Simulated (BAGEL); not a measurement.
# GeSiH6O (SMILES [SiH3][O][GeH3]) at B3LYP/6-31G(d) (density fitting with qzvpp-jkfit, spherical functions)

Aim: the energy change on altering one bond length of GeSiH6O at B3LYP/6-31G* (density fitting with qzvpp-jkfit, spherical functions), from 2 runs. 

The calculation is run with BAGEL 1.2.2.

2 further runs of the same task are left out: 2 that didn't finish.

### 1 The molecule

The species is GeSiH6O (9 atoms), meant as a singlet with charge 0. As SMILES, `[SiH3][O][GeH3]`. The shape is that of a PBE0-D4/def2-TZVP optimisation.

Bond lengths: Si1–O2 1.633 Å, O2–Ge3 1.776 Å, Si1–H4 1.490 Å, Si1–H5 1.484 Å, Si1–H6 1.490 Å, Ge3–H7 1.532 Å, Ge3–H8 1.538 Å, Ge3–H9 1.538 Å. Some angles: Si1–O2–Ge3 134.7°, O2–Si1–H4 111.0°, O2–Si1–H5 108.2°, O2–Si1–H6 111.0°, O2–Ge3–H7 105.5°, O2–Ge3–H8 108.4°, O2–Ge3–H9 108.4°, H4–Si1–H5 109.4°, H4–Si1–H6 107.8°, H5–Si1–H6 109.4°.

### 2 The energy at B3LYP/6-31G(d) (density fitting with qzvpp-jkfit, spherical functions)

File input.json:

```json
{ "bagel" : [

{
  "title" : "molecule",
  "basis" : "6-31gs.json",
  "df_basis" : "qzvpp-jkfit",
  "angstrom" : "true",
  "geometry" : [
    { "atom" : "Si", "xyz" : [      -0.686600,       1.033100,      -0.921400 ] },
    { "atom" : "O", "xyz" : [       0.592700,       0.201900,      -0.339400 ] },
    { "atom" : "Ge", "xyz" : [       0.809800,      -1.049500,       0.901700 ] },
    { "atom" : "H", "xyz" : [      -1.697500,       0.113200,      -1.514500 ] },
    { "atom" : "H", "xyz" : [      -0.195800,       1.964800,      -1.966700 ] },
    { "atom" : "H", "xyz" : [      -1.355600,       1.810800,       0.159300 ] },
    { "atom" : "H", "xyz" : [       2.310800,      -1.355600,       0.917000 ] },
    { "atom" : "H", "xyz" : [      -0.018800,      -2.280500,       0.498400 ] },
    { "atom" : "H", "xyz" : [       0.329300,      -0.484400,       2.248700 ] }
  ]
},

{ "title" : "ks", "xc_func" : "b3lyp" },

{ "title" : "print", "file" : "orbitals.molden", "orbitals" : "true" }

]}
```

The basis set 6-31G* is read from a file made from the Basis Set Exchange's data (not shown).

On the command line:

```sh
$ BAGEL_NUM_THREADS=1 BAGEL input.json > input.out
```

Output:

```text
* using 1 threads per process

  ===============================================================
  ===============================================================

  *** Geometry ***

  { "atom" : "Si", "xyz" : [     -1.297486,      1.952276,     -1.741194 ] },
  { "atom" : "O", "xyz" : [      1.120041,      0.381536,     -0.641373 ] },
  { "atom" : "Ge", "xyz" : [      1.530300,     -1.983268,      1.703966 ] },
  { "atom" : "H", "xyz" : [     -3.207810,      0.213917,     -2.861990 ] },
  { "atom" : "H", "xyz" : [     -0.370008,      3.712934,     -3.716524 ] },
  { "atom" : "H", "xyz" : [     -2.561713,      3.421916,      0.301033 ] },
  { "atom" : "H", "xyz" : [      4.366779,     -2.561713,      1.732879 ] },
  { "atom" : "H", "xyz" : [     -0.035527,     -4.309520,      0.941840 ] },
  { "atom" : "H", "xyz" : [      0.622287,     -0.915383,      4.249427 ] },

  Number of auxiliary basis functions:      579

  Since a DF basis is specified, we compute 2- and 3-index integrals:
    o Being stored without compression. Storage requirement is 0.027 GB

  Number of basis functions:       76
  Number of electrons      :       60

    * METHOD: MOLECULE                             0.39

  *** Kohn-Sham DFT ***

    * Removing 14596 points whose weight is below 1.00e-10
    * Grid points: 119558

  === Nuclear Repulsion ===
   267.0006156898

       - DIIS with orbital gradients will be used.

  === KS iteration (b3lyp / 6-31gs.json) ===
      0      -2363.63194766          0.12423677           0.46
      1      -2077.48983041          0.19048839           0.43
      2      -2218.43865867          0.11452830           0.41
      3      -2306.86866484          0.16970596           0.43
      4      -2426.84667005          0.11726175           0.42
      5      -2407.73614915          0.34799975           0.42
      6      -2355.89971651          0.39301310           0.43
      7      -2302.13061346          0.28634961           0.43
      8      -2326.04492107          0.15537117           0.43
      9      -2444.19560656          0.03991673           0.42
     10      -2444.78450462          0.02816443           0.42
     11      -2445.07123711          0.01163777           0.43
     12      -2445.11216123          0.00334760           0.42
     13      -2445.11783622          0.00111021           0.41
     14      -2445.11851444          0.00028174           0.42
     15      -2445.11854688          0.00004668           0.42
     16      -2445.11854772          0.00000357           0.42
     17      -2445.11854772          0.00000105           0.42
     18      -2445.11854773          0.00000028           0.42
     19      -2445.11854773          0.00000008           0.42
     20      -2445.11854773          0.00000002           0.42
     21      -2445.11854773          0.00000001           0.44
     22      -2445.11854773          0.00000000           0.42
    * SCF iteration converged.

    * Permanent dipole moment:
           (    0.046779,     0.356412,    -0.376956) a.u.

    * METHOD: KS                                  10.37

    * METHOD: PRINT                                0.01

  ===============================================================
```

Run time: 11 s. Hardware: 1 thread of Arm Neoverse V1, shared host; peak memory 0.48 GiB.

### 3 The distorted shape

File dft.json:

```json
{ "bagel" : [

{
  "title" : "molecule",
  "basis" : "6-31gs.json",
  "df_basis" : "qzvpp-jkfit",
  "angstrom" : "true",
  "geometry" : [
    { "atom" : "Si", "xyz" : [   -0.878505,    1.157787,   -1.008705 ] },
    { "atom" : "O", "xyz" : [    0.592700,    0.201900,   -0.339400 ] },
    { "atom" : "Ge", "xyz" : [    0.809800,   -1.049500,    0.901700 ] },
    { "atom" : "H", "xyz" : [   -1.889405,    0.237887,   -1.601805 ] },
    { "atom" : "H", "xyz" : [   -0.387705,    2.089487,   -2.054005 ] },
    { "atom" : "H", "xyz" : [   -1.547505,    1.935487,    0.071995 ] },
    { "atom" : "H", "xyz" : [    2.310800,   -1.355600,    0.917000 ] },
    { "atom" : "H", "xyz" : [   -0.018800,   -2.280500,    0.498400 ] },
    { "atom" : "H", "xyz" : [    0.329300,   -0.484400,    2.248700 ] }
  ]
},
{
  "title" : "ks",
  "xc_func" : "b3lyp"
},
{
  "title" : "print",
  "file" : "orbitals.molden",
  "orbitals" : "true"
}

]}
```

The basis set 6-31G* is read from a file made from the Basis Set Exchange's data (not shown).

On the command line:

```sh
$ BAGEL_NUM_THREADS=1 BAGEL dft.json > dft.out
```

Output:

```text
* using 1 threads per process

  ===============================================================
  ===============================================================

  *** Geometry ***

  { "atom" : "Si", "xyz" : [     -1.660134,      2.187900,     -1.906176 ] },
  { "atom" : "O", "xyz" : [      1.120041,      0.381536,     -0.641373 ] },
  { "atom" : "Ge", "xyz" : [      1.530300,     -1.983268,      1.703966 ] },
  { "atom" : "H", "xyz" : [     -3.570458,      0.449541,     -3.026973 ] },
  { "atom" : "H", "xyz" : [     -0.732656,      3.948558,     -3.881507 ] },
  { "atom" : "H", "xyz" : [     -2.924361,      3.657540,      0.136051 ] },
  { "atom" : "H", "xyz" : [      4.366779,     -2.561713,      1.732879 ] },
  { "atom" : "H", "xyz" : [     -0.035527,     -4.309520,      0.941840 ] },
  { "atom" : "H", "xyz" : [      0.622287,     -0.915383,      4.249427 ] },

  Number of auxiliary basis functions:      579

  Since a DF basis is specified, we compute 2- and 3-index integrals:
    o Being stored without compression. Storage requirement is 0.027 GB

  Number of basis functions:       76
  Number of electrons      :       60

    * METHOD: MOLECULE                             0.39

  *** Kohn-Sham DFT ***

    * Removing 14193 points whose weight is below 1.00e-10
    * Grid points: 119961

  === Nuclear Repulsion ===
   255.7941193581

       - DIIS with orbital gradients will be used.

  === KS iteration (b3lyp / 6-31gs.json) ===
      0      -2362.33985120          0.12164111           0.47
      1      -2069.03034718          0.17520674           0.42
      2      -2218.59126361          0.10969930           0.42
      3      -2308.25801516          0.16260022           0.42
      4      -2427.92712732          0.11546630           0.42
      5      -2431.17641097          0.08896360           0.43
      6      -2364.27120944          0.29407416           0.42
      7      -2299.14630482          0.29831817           0.43
      8      -2411.12450393          0.14402179           0.43
      9      -2432.63559626          0.08312106           0.42
     10      -2438.15678728          0.09584616           0.42
     11      -2433.71900414          0.07793953           0.43
     12      -2444.98375801          0.01652361           0.42
     13      -2445.07680498          0.00722047           0.42
     14      -2445.09650817          0.00207230           0.42
     15      -2445.09853323          0.00072405           0.43
     16      -2445.09867053          0.00023509           0.42
     17      -2445.09869256          0.00002618           0.43
     18      -2445.09869305          0.00000503           0.43
     19      -2445.09869307          0.00000216           0.43
     20      -2445.09869307          0.00000084           0.43
     21      -2445.09869307          0.00000031           0.43
     22      -2445.09869307          0.00000004           0.42
     23      -2445.09869307          0.00000001           0.42
    * SCF iteration converged.

    * Permanent dipole moment:
           (    0.393975,     0.041443,    -0.127034) a.u.

    * METHOD: KS                                  10.85

    * METHOD: PRINT                                0.01

  ===============================================================
```

It took 11 s on 1 thread of Arm Neoverse V1, shared host; peak memory 0.48 GiB.

### 4 Results

Level: B3LYP/6-31G* (density fitting with qzvpp-jkfit, spherical functions).

```
                                                          quantity           value
                                         first shape: total energy  -2445.11855 Eh
                                        first shape: dipole moment          1.32 D
                                          first shape: HOMO energy        -7.99 eV
                                          first shape: LUMO energy        -0.20 eV
                                        first shape: HOMO–LUMO gap         7.79 eV
                                     distorted shape: total energy  -2445.09869 Eh
                                    distorted shape: dipole moment          1.06 D
                                      distorted shape: HOMO energy        -7.56 eV
                                      distorted shape: LUMO energy        -0.55 eV
                                    distorted shape: HOMO–LUMO gap         7.00 eV
energy change with the Si1–O2 bond stretched from 1.633 to 1.878 Å        0.540 eV
```

**Reading.** With the Si1–O2 bond stretched from 1.633 to 1.878 Å the energy rises by 0.54 eV (52.1 kJ/mol). The first shape isn't relaxed at this level, so the change isn't measured from a minimum.
